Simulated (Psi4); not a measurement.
# M06-L/cc-pVTZ (density fitting with def2-universal-jkfit, sweep point 3) run of CuNH2 (SMILES [NH2][Cu])

What is the vertical ionisation energy of CuNH2 at M06-L/cc-pVTZ (density fitting with def2-universal-jkfit, sweep point 3)? 

Program for the calculation: Psi4 1.11.

3 further runs of the same task are left out: 3 that didn't finish.

**1. The system as given**

The species is CuNH2 (4 atoms), meant as a singlet with charge 0. As SMILES, `[NH2][Cu]`. Geometry: relaxed at PBE0-D4/def2-TZVP.

Bond lengths: N1–Cu2 1.830 Å, N1–H3 1.019 Å, N1–H4 1.019 Å. Angles: Cu2–N1–H3 107.0°, Cu2–N1–H4 107.0°, H3–N1–H4 104.5°.

**2. A single-point energy at M06-L/cc-pVTZ (density fitting with def2-universal-jkfit, sweep point 3)**

The input, calc.inp:

```
memory 1600 mb

molecule molecule1 {
  N     -0.277300     0.250900     0.117500
  Cu     1.383600    -0.301600     0.652600
  H     -0.862400    -0.581500     0.055500
  H     -0.188400     0.571900    -0.845900
  symmetry c1
}

set basis cc-pVTZ
set puream true
set scf_type df
set dft_radial_points 99
set dft_spherical_points 590
set df_basis_scf def2-universal-jkfit

energy("m06-l")
```

On the command line:

```sh
$ psi4 calc.inp calc.out -n 1
```

calc.out (excerpt; [...] marks lines left out):

```text
[...]
  Running in c1 symmetry.
[...]
  Nuclear repulsion =   79.397725323578655
[...]
  Multiplicity = 1
[...]
  Nalpha       = 19
  Nbeta        = 19
[...]
    Number of basis functions: 126
[...]
   @DF-RKS iter   1: -1693.07726833247193    9.32980e-01   3.75377e-02 ADIIS/DIIS
[...]
   @DF-RKS iter  14: -1696.45520628772829   -7.68796e-09   2.15968e-07 DIIS
[...]
    Orbital Energies [Eh]
    ---------------------
    Doubly Occupied:
       1A   -322.397875     2A    -38.703846     3A    -33.818498
       4A    -33.816446     5A    -33.815822     6A    -14.135181
       7A     -4.292743     8A     -2.751040     9A     -2.742257
      10A     -2.740690    11A     -0.765271    12A     -0.398528
      13A     -0.316838    14A     -0.244134    15A     -0.215877
      16A     -0.211447    17A     -0.211355    18A     -0.197970
      19A     -0.179436
[...]
  @DF-RKS Final Energy: -1696.45520628772829
   => Energetics <=
    Nuclear Repulsion Energy =             79.3977253235786549
    One-Electron Energy =               -2521.7037531527366809
    Two-Electron Energy =                 820.6590761857978578
    DFT Exchange-Correlation Energy =     -74.8082546443678638
    Empirical Dispersion Energy =           0.0000000000000000
    VV10 Nonlocal Energy =                  0.0000000000000000
    Total Energy =                      -1696.4552062877282879
[...]
 Multipole Moments:
 ------------------------------------------------------------------------------------
     Multipole            Electronic (a.u.)      Nuclear  (a.u.)        Total (a.u.)
 ------------------------------------------------------------------------------------
 L = 1.  Multiply by 2.5417464519 to convert [e a0] to [Debye]
 Dipole X            :          5.3967361           -4.5308784            0.8658576
 Dipole Y            :         -1.3377325            0.8489829           -0.4887496
 Dipole Z            :          2.3240829           -2.3019292            0.0221537
 Magnitude           :                                                    0.9945232
[...]
```

Run time: 39 s. Hardware: 1 thread of Intel Xeon Platinum 8488C (Sapphire Rapids), shared host; peak memory 1.7 GiB.

**3. The doublet cation at the same level**

The input, job.inp:

```
memory 1600 MB

molecule {
  1 2
  N     -0.277300     0.250900     0.117500
  Cu     1.383600    -0.301600     0.652600
  H     -0.862400    -0.581500     0.055500
  H     -0.188400     0.571900    -0.845900
  symmetry c1
}

set reference uks
set puream true
set scf_type df
set dft_radial_points 99
set dft_spherical_points 590
set df_basis_scf def2-universal-jkfit
set maxiter 150

e_tot, wfn = energy('m06-l/cc-pVTZ', return_wfn=True)
```

On the command line:

```sh
$ psi4 -n 1 job.inp job.out
```

job.out (excerpt; [...] marks lines left out):

```text
[...]
  Running in c1 symmetry.
[...]
  Nuclear repulsion =   79.397725323578655
[...]
  Multiplicity = 2
[...]
  Nalpha       = 19
  Nbeta        = 18
[...]
    Number of basis functions: 126
[...]
   @DF-UKS iter   1: -1692.94048459968235    1.06976e+00   3.72248e-02 DIIS/ADIIS
[...]
   @DF-UKS iter  15: -1696.15327667960378   -3.15824e-08   2.76657e-07 DIIS
[...]
   @S^2 Observed:                7.577809023E-01
[...]
    Orbital Energies [Eh]
    ---------------------
    Alpha Occupied:
       1A   -322.688483     2A    -38.994970     3A    -34.113102
       4A    -34.106089     5A    -34.102220     6A    -14.458128
       7A     -4.591662     8A     -3.056575     9A     -3.041371
      10A     -3.033015    11A     -1.080507    12A     -0.691671
      13A     -0.615689    14A     -0.568610    15A     -0.507861
      16A     -0.506805    17A     -0.503457    18A     -0.498849
      19A     -0.483606
    Alpha Virtual:
      20A     -0.313805    21A     -0.188461    22A     -0.185056
      23A     -0.155658    24A     -0.104662    25A     -0.089386
[...]
  @DF-UKS Final Energy: -1696.15327667960378
   => Energetics <=
    Nuclear Repulsion Energy =             79.3977253235786549
    One-Electron Energy =               -2510.6228579269345573
    Two-Electron Energy =                 809.6482691399844498
    DFT Exchange-Correlation Energy =     -74.5764132162320408
    Empirical Dispersion Energy =           0.0000000000000000
    VV10 Nonlocal Energy =                  0.0000000000000000
    Total Energy =                      -1696.1532766796037777
[...]
 Multipole Moments:
 ------------------------------------------------------------------------------------
     Multipole            Electronic (a.u.)      Nuclear  (a.u.)        Total (a.u.)
 ------------------------------------------------------------------------------------
 L = 1.  Multiply by 2.5417464519 to convert [e a0] to [Debye]
 Dipole X            :          4.6106273           -4.5308784            0.0797488
 Dipole Y            :         -1.2452141            0.8489829           -0.3962312
 Dipole Z            :          1.8545861           -2.3019292           -0.4473431
 Magnitude           :                                                    0.6028888
[...]
```

Run time: 59 s. Hardware: 1 thread of Intel Xeon Platinum 8488C (Sapphire Rapids), shared host; peak memory 1.7 GiB.

**4. What came out**

Level: M06-L/cc-pVTZ (density fitting with def2-universal-jkfit, sweep point 3).

| quantity | value |
| --- | --- |
| singlet CuNH2: total energy | -1696.45521 Eh |
| singlet CuNH2: dipole moment | 2.53 D |
| singlet CuNH2: HOMO energy | -4.88 eV |
| singlet CuNH2: LUMO energy | -2.38 eV |
| singlet CuNH2: HOMO–LUMO gap | 2.50 eV |
| doublet cation: total energy | -1696.15328 Eh |
| doublet cation: HOMO energy (highest over α and β) | -12.98 eV |
| doublet cation: LUMO energy (lowest over α and β) | -11.51 eV |
| doublet cation: ⟨S²⟩ | 0.758 |
| vertical ionisation energy (to the doublet cation) | 8.216 eV |

**Reading.** The vertical ionisation energy comes to 8.22 eV (189 kcal/mol). −ε(HOMO) before ionisation, 4.88 eV, is 3.33 eV below this ionisation energy.
